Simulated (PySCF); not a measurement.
# C₆H₅F₃O: a tour of settings

Which settings matter for C₆H₅F₃O (`CCC#CC(=O)C(F)(F)F`), and how do bad ones show?

Programs: PySCF 2.14.0, with density-fitted response routines of our own. Each step states its level of theory. These are calculated values for one molecule in the gas phase, unless marked as measured. Atoms are numbered from 0 throughout.

### 1 The starting structure

15 atoms, charge 0, multiplicity 1; geometry from: GFN2-xTB.

Bonds of the start (Å): C0–C1 1.53, C1–C2 1.44, C2–C3 1.21, C3–C4 1.42, C4–O5 1.20, C4–C6 1.57, C6–F7 1.33, C6–F8 1.34, C6–F9 1.34, C0–H10 1.09, C0–H11 1.09, C0–H12 1.09, C1–H13 1.09, C1–H14 1.09.

### 2 Shielding tensors: B97-2/3-21G

The job: settings as JSON, then the geometry in Å.

```
{"job": {"kind": "nmr", "xc": "B97-2", "basis": "3-21G", "pop": true, "scf": {"conv": 1e-08, "damp": 0.2}}, "charge": 0, "multiplicity": 1}
C     -2.421416     0.623570     0.050820
C     -1.895836    -0.769403     0.402496
C     -0.460353    -0.814171     0.376402
C      0.747027    -0.816194     0.345869
C      2.161351    -0.788472     0.302266
O      2.930306    -1.683277     0.517346
C      2.667394     0.641101    -0.086785
F      3.994204     0.716588    -0.142640
F      2.245895     1.559935     0.798119
F      2.189811     1.012618    -1.286315
H     -3.507838     0.626659     0.079304
H     -2.097678     0.913251    -0.945751
H     -2.051911     1.360761     0.759181
H     -2.275310    -1.511347    -0.306479
H     -2.230061    -1.063629     1.402013
```

With the program's defaults for keys left out, this is: GIAO B97-2/3-21G NMR shielding, non-relativistic, gas phase.

Launch:

```bash
OMP_NUM_THREADS=1 python probes_run.py task.json out
```

One launch serves the whole session: the jobs run in the order shown.

Log:

```text
damping 0.20 in the first 6 cycles
final grid: 140128 points
cycle   1  E = -602.5220357066  dE =  1.591e+00  |g| = 1.203e+00  |ddm| = 4.746e+00
cycle   2  E = -602.2527235061  dE =  2.693e-01  |g| = 1.723e+00  |ddm| = 6.224e+00
cycle   3  E = -602.0506021224  dE =  2.021e-01  |g| = 2.004e+00  |ddm| = 7.098e+00
cycle   4  E = -600.6733540966  dE =  1.377e+00  |g| = 3.047e+00  |ddm| = 9.713e+00
cycle   5  E = -600.6761342973  dE = -2.780e-03  |g| = 3.303e+00  |ddm| = 1.037e+01
cycle   6  E = -589.9164111428  dE =  1.076e+01  |g| = 4.866e+00  |ddm| = 7.997e+00
cycle   7  E = -549.2395052641  dE =  4.068e+01  |g| = 7.966e+00  |ddm| = 1.572e+02
cycle   8  E = -596.6831288112  dE = -4.744e+01  |g| = 3.973e+00  |ddm| = 1.600e+02
cycle   9  E = -585.1117924070  dE =  1.157e+01  |g| = 5.356e+00  |ddm| = 2.148e+01
cycle  10  E = -602.5532786621  dE = -1.744e+01  |g| = 9.315e-01  |ddm| = 1.529e+01
cycle  11  E = -602.7013725836  dE = -1.481e-01  |g| = 7.240e-01  |ddm| = 2.083e+00
cycle  12  E = -602.8139330042  dE = -1.126e-01  |g| = 1.800e-01  |ddm| = 9.587e-01
cycle  13  E = -602.8198043231  dE = -5.871e-03  |g| = 7.748e-02  |ddm| = 3.390e-01
cycle  14  E = -602.8210364725  dE = -1.232e-03  |g| = 2.572e-02  |ddm| = 1.123e-01
cycle  15  E = -602.8212252998  dE = -1.888e-04  |g| = 1.144e-02  |ddm| = 3.421e-02
cycle  16  E = -602.8212616710  dE = -3.637e-05  |g| = 3.625e-03  |ddm| = 1.790e-02
cycle  17  E = -602.8212632740  dE = -1.603e-06  |g| = 1.985e-03  |ddm| = 5.219e-03
cycle  18  E = -602.8212642470  dE = -9.730e-07  |g| = 3.106e-04  |ddm| = 2.818e-03
cycle  19  E = -602.8212642741  dE = -2.712e-08  |g| = 5.110e-05  |ddm| = 4.672e-04
cycle  20  E = -602.8212642740  dE =  7.867e-11  |g| = 5.382e-05  |ddm| = 1.242e-04
converged SCF energy = -602.8212642740

GIAO shielding tensors (ppm)
atom      isotropic    diamagn.    paramagn.     s11        s22        s33       span
  0 C      193.756     245.170     -51.414    183.366    190.026    207.877     24.511
  1 C      192.722     238.442     -45.719    181.925    190.980    205.263     23.338
  2 C      110.927     271.035    -160.108     52.235     52.368    228.178    175.943
  3 C      135.841     281.486    -145.645     68.918     73.394    265.212    196.294
  4 C       54.465     235.464    -180.999    -25.336     70.894    117.835    143.171
  5 O     -256.438     387.288    -643.726   -805.074   -365.985    401.747   1206.821
  6 C       89.638     245.520    -155.882     74.977     86.896    107.041     32.064
  7 F      325.515     467.527    -142.011    268.694    334.953    372.899    104.205
  8 F      297.313     472.969    -175.656    244.313    294.210    353.415    109.102
  9 F      297.297     473.462    -176.165    244.290    294.160    353.441    109.151
 10 H       32.048      30.800       1.247     27.188     29.271     39.684     12.496
 11 H       31.680      28.447       3.234     27.719     30.154     37.167      9.448
 12 H       31.682      28.675       3.006     27.719     30.159     37.167      9.448
 13 H       30.641      29.238       1.403     25.240     29.356     37.326     12.086
 14 H       30.640      29.590       1.050     25.237     29.356     37.325     12.088
```

It took 14 s on 1 thread of Arm Neoverse V1, shared host; peak memory 0.58 GiB.

The references, computed at this level on geometries of the same kind, shield at (ppm): 1H TMS 33.38, 13C TMS 208.7, 19F CFCl3 195.0, 17O H2O 329.7. Their shielding less the atom's gives the shift. The references are single molecules in the gas phase, so shifts against H2O, NH3 or PH3 are not on the usual liquid scales. Atoms listed in one row are averaged.

```csv
atoms,environment,σ (ppm),δ (ppm)
C4,carbonyl carbon of an ynone,54.5,154.2
C6,CF3 carbon,89.6,119.1
C2,alkyne carbon,110.9,97.8
C3,alkyne carbon,135.8,72.9
C1,propargylic sp3 CH2,192.7,16.0
C0,methyl carbon,193.8,14.9
"H13, H14",hydrogen on a propargylic sp3 CH2,30.64,2.74
"H10, H11, H12",hydrogen on a methyl carbon,31.80,1.58
O5,ketone oxygen,-256.4,586.1
"F7, F8, F9",fluorine of a CF3 group,306.7,-111.7
```

Charges from the same density, by scheme (e):

```csv
atoms,Mulliken,IAO,Hirshfeld,ESP fit
C0,-0.61,-0.42,-0.07,-0.36
C1,-0.59,-0.29,-0.01,0.02
C2,0.08,0.06,0.01,-0.01
C3,-0.02,-0.13,-0.10,-0.26
C4,0.24,0.27,0.13,0.47
O5,-0.39,-0.29,-0.16,-0.37
C6,0.89,0.69,0.23,0.60
"F7, F8, F9",-0.29,-0.24,-0.09,-0.21
```

Mayer bond orders: C0–C1 0.92, C1–C2 0.85, C2–C3 3.07, C3–C4 0.76, C4–O5 1.96, C4–C6 0.74, C6–F7 0.94, C6–F8 0.96, C6–F9 0.96.

### 3 Chemical shifts: OLYP/MINI

The job, as its differences from that of step 2:

```diff
@@ -1,2 +1,2 @@
-{"job": {"kind": "nmr", "xc": "B97-2", "basis": "3-21G", "pop": true, "scf": {"conv": 1e-08, "damp": 0.2}}, "charge": 0, "multiplicity": 1}
+{"job": {"kind": "nmr", "xc": "OLYP", "basis": "MINI", "pop": false, "scf": {"conv": 1e-07}}, "charge": 0, "multiplicity": 1}
 C     -2.421416     0.623570     0.050820
```

With the program's defaults for keys left out, this is: GIAO OLYP/MINI NMR shielding, non-relativistic, gas phase.

Log:

```text
final grid: 140128 points
cycle   1  E = -601.4077498769  dE =  1.949e+00  |g| = 9.356e-01  |ddm| = 6.299e+00
cycle   2  E = -599.7590087422  dE =  1.649e+00  |g| = 2.608e+00  |ddm| = 5.331e+00
cycle   3  E = -601.6239028662  dE = -1.865e+00  |g| = 4.564e-01  |ddm| = 4.373e+00
cycle   4  E = -601.6769441712  dE = -5.304e-02  |g| = 2.614e-01  |ddm| = 1.142e+00
cycle   5  E = -601.6941051152  dE = -1.716e-02  |g| = 1.552e-01  |ddm| = 4.860e-01
cycle   6  E = -601.7014010076  dE = -7.296e-03  |g| = 1.911e-02  |ddm| = 2.056e-01
cycle   7  E = -601.7015235922  dE = -1.226e-04  |g| = 7.558e-03  |ddm| = 4.740e-02
cycle   8  E = -601.7015418129  dE = -1.822e-05  |g| = 1.970e-03  |ddm| = 1.431e-02
cycle   9  E = -601.7015431985  dE = -1.386e-06  |g| = 4.322e-04  |ddm| = 3.621e-03
cycle  10  E = -601.7015432648  dE = -6.628e-08  |g| = 1.156e-04  |ddm| = 9.808e-04
converged SCF energy = -601.7015432648

GIAO shielding tensors (ppm)
atom      isotropic    diamagn.    paramagn.     s11        s22        s33       span
  0 C      197.759     237.195     -39.436    192.478    194.497    206.301     13.823
  1 C      197.654     234.456     -36.802    192.053    195.841    205.068     13.016
  2 C      150.027     254.180    -104.153    106.186    113.800    230.095    123.909
  3 C      164.285     255.221     -90.936    114.791    121.061    257.005    142.213
  4 C      116.414     242.958    -126.545     41.545    153.651    154.045    112.499
  5 O     -396.976     378.400    -775.376  -1195.387   -441.490    445.947   1641.334
  6 C      131.083     241.116    -110.033    101.509    142.938    148.802     47.293
  7 F      325.328     456.287    -130.959    275.315    349.170    351.498     76.183
  8 F      306.371     455.977    -149.607    235.867    334.287    348.958    113.090
  9 F      306.325     455.798    -149.473    235.874    334.262    348.839    112.965
 10 H       29.249      29.245       0.004     23.299     26.093     38.354     15.055
 11 H       29.144      22.558       6.585     23.990     27.449     35.992     12.002
 12 H       29.145      23.109       6.036     23.989     27.456     35.991     12.002
 13 H       28.012      25.619       2.392     21.541     26.534     35.960     14.419
 14 H       28.010      26.235       1.774     21.537     26.534     35.958     14.420
```

Wall time 8.5 s (1 thread of Arm Neoverse V1, shared host); peak memory 0.39 GiB.

Key values: δ C4 102.0, C6 87.3, C2 68.4, C3 54.1, H13 2.69, H10 1.52 ppm (means over like atoms).

### 4 Shielding tensors: PBE/MINI

The job, as its differences from that of step 3:

```diff
@@ -1,2 +1,2 @@
-{"job": {"kind": "nmr", "xc": "OLYP", "basis": "MINI", "pop": false, "scf": {"conv": 1e-07}}, "charge": 0, "multiplicity": 1}
+{"job": {"kind": "nmr", "xc": "PBE", "basis": "MINI", "pop": false, "scf": {"conv": 1e-07}}, "charge": 0, "multiplicity": 1}
 C     -2.421416     0.623570     0.050820
```

With the program's defaults for keys left out, this is: GIAO PBE/MINI NMR shielding, non-relativistic, gas phase.

Log:

```text
final grid: 140128 points
cycle   1  E = -600.9580017454  dE =  1.948e+00  |g| = 9.344e-01  |ddm| = 6.326e+00
cycle   2  E = -599.2600420647  dE =  1.698e+00  |g| = 2.647e+00  |ddm| = 5.372e+00
cycle   3  E = -601.1627883932  dE = -1.903e+00  |g| = 4.805e-01  |ddm| = 4.423e+00
cycle   4  E = -601.2228741890  dE = -6.009e-02  |g| = 2.671e-01  |ddm| = 1.181e+00
cycle   5  E = -601.2400797979  dE = -1.721e-02  |g| = 1.636e-01  |ddm| = 4.952e-01
cycle   6  E = -601.2480933261  dE = -8.014e-03  |g| = 2.101e-02  |ddm| = 2.155e-01
cycle   7  E = -601.2482357299  dE = -1.424e-04  |g| = 8.731e-03  |ddm| = 5.138e-02
cycle   8  E = -601.2482598026  dE = -2.407e-05  |g| = 2.304e-03  |ddm| = 1.634e-02
cycle   9  E = -601.2482616428  dE = -1.840e-06  |g| = 5.438e-04  |ddm| = 4.098e-03
cycle  10  E = -601.2482617460  dE = -1.032e-07  |g| = 1.370e-04  |ddm| = 1.186e-03
cycle  11  E = -601.2482617542  dE = -8.224e-09  |g| = 2.074e-05  |ddm| = 3.162e-04
converged SCF energy = -601.2482617542

GIAO shielding tensors (ppm)
atom      isotropic    diamagn.    paramagn.     s11        s22        s33       span
  0 C      198.589     237.564     -38.975    193.103    195.180    207.484     14.381
  1 C      197.632     234.773     -37.141    191.515    195.694    205.687     14.172
  2 C      147.789     254.305    -106.516    102.694    110.759    229.915    127.221
  3 C      162.187     255.327     -93.140    111.810    117.964    256.785    144.974
  4 C      113.729     243.191    -129.461     38.540    150.020    152.628    114.088
  5 O     -426.284     378.283    -804.567  -1260.774   -463.401    445.323   1706.096
  6 C      129.566     241.467    -111.901     99.189    141.958    147.550     48.361
  7 F      319.453     455.990    -136.536    266.737    345.651    345.972     79.235
  8 F      299.704     455.813    -156.109    223.401    330.080    345.632    122.231
  9 F      299.657     455.644    -155.987    223.403    330.054    345.512    122.109
 10 H       29.195      29.162       0.033     23.181     26.010     38.393     15.212
 11 H       29.085      22.560       6.524     23.878     27.362     36.014     12.136
 12 H       29.086      23.105       5.981     23.877     27.368     36.014     12.137
 13 H       27.926      25.584       2.342     21.424     26.444     35.910     14.486
 14 H       27.924      26.195       1.728     21.420     26.443     35.908     14.488
```

Run time: 9 s. Hardware: 1 thread of Arm Neoverse V1, shared host; peak memory 0.39 GiB.

Key values: δ C4 105.7, C6 89.9, C2 71.6, C3 57.2, H13 2.69, H10 1.49 ppm (means over like atoms).

### 5 NMR shieldings: PBE0/6-31G*

The job, as its differences from that of step 4:

```diff
@@ -1,2 +1,2 @@
-{"job": {"kind": "nmr", "xc": "PBE", "basis": "MINI", "pop": false, "scf": {"conv": 1e-07}}, "charge": 0, "multiplicity": 1}
+{"job": {"kind": "nmr", "xc": "PBE0", "basis": "6-31G*", "pop": true, "scf": {"max_cycle": 3}}, "charge": 0, "multiplicity": 1}
 C     -2.421416     0.623570     0.050820
```

Method: GIAO PBE0/6-31G* NMR shielding, non-relativistic, gas phase.

Log:

```text
final grid: 140128 points
cycle   1  E = -605.4018552200  dE =  1.771e+00  |g| = 1.213e+00  |ddm| = 4.039e+00
cycle   2  E = -604.5897396969  dE =  8.121e-01  |g| = 2.427e+00  |ddm| = 4.166e+00
cycle   3  E = -605.6609880758  dE = -1.071e+00  |g| = 3.197e-01  |ddm| = 3.178e+00
SCF not converged, last energy = -605.6609880758
```

Wall time 4.6 s (1 thread of Arm Neoverse V1, shared host); peak memory 0.64 GiB.

**What went wrong.** The cap of 3 cycles ended the SCF at a gradient of 3.2e-01. The remedy is to raise the cap. Numbers printed on the way are no properties of the molecule.

### 6 Indirect couplings: PBE0/ANO-RCC-VDZP

The job, as its differences from that of step 5:

```diff
@@ -1,2 +1,2 @@
-{"job": {"kind": "nmr", "xc": "PBE0", "basis": "6-31G*", "pop": true, "scf": {"max_cycle": 3}}, "charge": 0, "multiplicity": 1}
+{"job": {"kind": "j", "xc": "PBE0", "basis": "ANO-RCC-VDZP", "scf": {"aux": "def2-universal-jkfit", "guess": "atom"}}, "charge": 0, "multiplicity": 1}
 C     -2.421416     0.623570     0.050820
```

With the program's defaults for keys left out, this is: PBE0/ANO-RCC-VDZP indirect spin-spin coupling, non-relativistic, gas phase.

Log:

```text
final grid: 140128 points
cycle   1  E = -605.5507524144  dE =  2.671e+00  |g| = 1.222e+00  |ddm| = 5.690e+00
cycle   2  E = -605.1851374120  dE =  3.656e-01  |g| = 1.873e+00  |ddm| = 2.481e+00
cycle   3  E = -605.8407183398  dE = -6.556e-01  |g| = 4.299e-01  |ddm| = 1.740e+00
cycle   4  E = -605.8809213647  dE = -4.020e-02  |g| = 1.006e-01  |ddm| = 4.631e-01
cycle   5  E = -605.8827373251  dE = -1.816e-03  |g| = 3.396e-02  |ddm| = 9.731e-02
cycle   6  E = -605.8829488517  dE = -2.115e-04  |g| = 9.254e-03  |ddm| = 2.992e-02
cycle   7  E = -605.8829648868  dE = -1.604e-05  |g| = 3.585e-03  |ddm| = 9.729e-03
cycle   8  E = -605.8829674340  dE = -2.547e-06  |g| = 1.608e-03  |ddm| = 4.532e-03
cycle   9  E = -605.8829680409  dE = -6.069e-07  |g| = 3.313e-04  |ddm| = 1.567e-03
cycle  10  E = -605.8829680633  dE = -2.237e-08  |g| = 1.158e-04  |ddm| = 3.905e-04
cycle  11  E = -605.8829680656  dE = -2.316e-09  |g| = 3.692e-05  |ddm| = 1.128e-04
cycle  12  E = -605.8829680659  dE = -2.622e-10  |g| = 1.037e-05  |ddm| = 3.329e-05
converged SCF energy = -605.8829680659

Indirect spin-spin couplings (Hz)
  i      j    bonds     total        FC       PSO       DSO        SD
  0 C    7 F    6      0.899     0.975     0.098    -0.152    -0.021
  0 C   10 H    1     99.863    98.180     1.100     0.582         -
  0 C   11 H    1    107.803   106.198     0.988     0.617         -
  0 C   12 H    1    107.741   106.136     0.988     0.617         -
  0 C   13 H    2     -5.430    -5.483     0.283    -0.230         -
  0 C   14 H    2     -5.407    -5.460     0.284    -0.231         -
  1 C    7 F    5     -0.380    -0.347     0.162    -0.199     0.004
  1 C    8 F    5     -0.446    -0.389    -0.014    -0.039    -0.003
  1 C    9 F    5     -0.447    -0.390    -0.015    -0.039    -0.003
  1 C   10 H    2     -3.073    -3.131     0.243    -0.185         -
  1 C   11 H    2     -5.691    -5.746     0.235    -0.180         -
  1 C   12 H    2     -5.702    -5.758     0.235    -0.179         -
  1 C   13 H    1     95.386    93.608     0.959     0.820         -
  1 C   14 H    1     95.478    93.700     0.958     0.820         -
  2 C    7 F    4      4.582     4.164     0.417    -0.293     0.293
  2 C    8 F    4      1.375     2.611    -1.085     0.003    -0.153
  2 C    9 F    4      1.382     2.621    -1.090     0.003    -0.152
  2 C   10 H    3     14.607    14.714     0.288    -0.395         -
  2 C   11 H    3      3.463     3.436    -0.082     0.109         -
  2 C   12 H    3      3.474     3.446    -0.082     0.109         -
  2 C   13 H    2    -13.024   -12.788    -0.167    -0.069         -
  2 C   14 H    2    -13.024   -12.788    -0.167    -0.068         -
  3 C    7 F    3      6.238     5.970     0.703    -0.276    -0.159
  3 C    8 F    3     -3.318    -3.499    -0.083     0.208     0.056
  3 C    9 F    3     -3.332    -3.511    -0.085     0.208     0.055
  3 C   10 H    4      1.150     1.148     0.318    -0.315         -
  3 C   11 H    4     -0.331    -0.287    -0.017    -0.027         -
  3 C   12 H    4     -0.330    -0.286    -0.018    -0.026         -
  3 C   13 H    3      6.756     6.545     0.520    -0.310         -
  3 C   14 H    3      6.752     6.542     0.519    -0.309         -
  4 C    7 F    2     34.487    32.164     0.497     0.169     1.656
  4 C    8 F    2     45.961    46.484    -1.341     0.260     0.557
  4 C    9 F    2     46.060    46.577    -1.338     0.260     0.561
  4 C   10 H    5     -0.223    -0.182     0.118    -0.159         -
  4 C   13 H    4     -3.276    -3.242     0.080    -0.115         -
  4 C   14 H    4     -3.276    -3.241     0.080    -0.115         -
  5 O    7 F    3     -4.030    -0.004    -2.285    -0.033    -1.708
  5 O    8 F    3      0.647    -1.179    -1.305     0.166     2.965
  5 O    9 F    3      0.629    -1.174    -1.321     0.166     2.958
  5 O   13 H    5     -2.749    -2.856     0.027     0.080         -
  5 O   14 H    5     -2.747    -2.854     0.027     0.080         -
  6 C    7 F    1   -190.798  -152.541   -45.593     1.487     5.848
  6 C    8 F    1   -188.166  -159.244   -38.233     1.493     7.818
  6 C    9 F    1   -188.122  -159.199   -38.235     1.493     7.819
  6 C   10 H    6      0.290     0.315     0.099    -0.123         -
  6 C   13 H    5      0.301     0.312     0.086    -0.098         -
  6 C   14 H    5      0.302     0.313     0.086    -0.098         -
  7 F    8 F    2    218.028   209.083   -35.131    -0.247    44.322
  7 F    9 F    2    218.150   209.429   -35.343    -0.246    44.310
  7 F   10 H    7      0.197     0.349     0.569    -0.726     0.005
  7 F   11 H    7     -0.181    -0.057     0.378    -0.508     0.006
  7 F   12 H    7     -0.181    -0.057     0.378    -0.508     0.006
  7 F   13 H    6      0.223     0.369     0.584    -0.753     0.023
  7 F   14 H    6      0.224     0.370     0.584    -0.753     0.023
  8 F    9 F    2    312.548   250.146     5.420    -0.158    57.140
  8 F   12 H    7      0.204     0.096    -0.658     0.730     0.036
  8 F   13 H    6      1.946     1.982     0.552    -0.602     0.012
  8 F   14 H    6      0.656     0.758     0.116    -0.225     0.007
  9 F   11 H    7      0.207     0.100    -0.658     0.730     0.036
  9 F   13 H    6      0.656     0.759     0.115    -0.225     0.007
  9 F   14 H    6      1.955     1.991     0.552    -0.601     0.012
 10 H   11 H    2    -19.369   -18.920     2.323    -2.771         -
 10 H   12 H    2    -19.380   -18.932     2.322    -2.771         -
 10 H   13 H    3      3.755     3.811     0.519    -0.574         -
 10 H   14 H    3      3.763     3.818     0.518    -0.573         -
 11 H   12 H    2    -19.886   -19.491     2.214    -2.609         -
 11 H   13 H    3      3.479     3.527     0.503    -0.551         -
 11 H   14 H    3     13.819    14.562     2.130    -2.873         -
 12 H   13 H    3     13.807    14.550     2.130    -2.873         -
 12 H   14 H    3      3.466     3.516     0.504    -0.554         -
 13 H   14 H    2    -27.228   -26.887     1.987    -2.328         -
```

It took 52 s on 1 thread of Arm Neoverse V1, shared host; peak memory 0.89 GiB.

The basis is not made for couplings: without tight functions at the nuclei these values are rough.

Couplings over one to four bonds, nine at most of each reach, with means over like pairs (isotopes 13C, 19F, 1H, 17O):

```csv
pair,bonds,J (Hz),Fermi contact (Hz)
C6–F7,1,-189.0,-157.0
C0–H10,1,105.1,103.5
C1–H13,1,95.4,93.7
F7–F8,2,249.6,222.9
C4–F7,2,42.2,41.7
H13–H14,2,-27.2,-26.9
H10–H11,2,-19.5,-19.1
C2–H13,2,-13.0,-12.8
C0–H13,2,-5.4,-5.5
C1–H10,2,-4.8,-4.9
C2–H10,3,7.2,7.2
H10–H13,3,7.0,7.3
C3–H13,3,6.8,6.5
C4–H13,4,-3.3,-3.2
C2–F7,4,2.4,3.1
```

The spin-dipole term was solved for some atoms only; pairs without it lack that part.

The response was solved for the nuclei of F, H alone, so couplings that need other nuclei can be missing.

Quadrupole couplings from the field gradients of the same density:

```csv
atom,isotope,eQq/h (MHz),η
O5,17O,12.2,0.41
```

Joined with the shifts from before (B97-2/3-21G, unscaled), the couplings predict the line list below for 300 MHz.

1H NMR δ 2.74 (q, J = 7.0 Hz, 2H), 1.58 (t, J = 7.0 Hz, 3H). The letters are first-order; like nuclei with unlike couplings give more lines.

### 7 Side by side: NMR shifts

Shifts (ppm) of some atoms, chosen among heavy atoms and hydrogens apart, means over like atoms, with basis size and wall time:

```csv
run,C4,C6,C2,C3,H13,H10,O5,functions,time
B97-2/3-21G,154.2,119.1,97.8,72.9,2.74,1.58,586.1,100,14 s
OLYP/MINI,102.0,87.3,68.4,54.1,2.69,1.52,758.1,55,8.5 s
PBE/MINI,105.7,89.9,71.6,57.2,2.69,1.49,791.7,55,9 s
```

### 8 Outcome

| quantity | value |
| --- | --- |
| 13C shifts against TMS (B97-2/3-21G) | 154.2, 119.1, 97.8, 72.9, 16.0, 14.9 ppm |
| 1H shifts against TMS (B97-2/3-21G) | 2.74, 1.58 ppm |
| 17O shifts against H2O (B97-2/3-21G) | 586.1 ppm |
| 19F shifts against CFCl3 (B97-2/3-21G) | -111.7 ppm |
| largest coupling (PBE0/ANO-RCC-VDZP) | 2J(F,F) F7–F8, 249.6 Hz |
| range of the shift of O5 | 586.1 to 791.7 ppm |
| property runs in this session | 5, of which 1 failed and 2 gave unsound results |

Single values in the summary come from the first run of each kind that ended normally (B97-2/3-21G; PBE0/ANO-RCC-VDZP), which need not be the best level. At B97-2/3-21G: The largest span, 1207 ppm, is at O5, where the paramagnetic term is -644 ppm. Of the pairs computed, F7–F8 (mean over like pairs) couples most strongly (249.6 Hz; Fermi contact 222.9 Hz). Density functionals describe couplings to fluorine poorly, F–F couplings above all, so those rows are rough. Across the 3 runs the shift of O5 moves most, between 586.1 (B97-2/3-21G) and 791.7 ppm (PBE/MINI). A minimal basis is unusable for shieldings, so that end is no result. Couplings from bases without tight functions are rough.
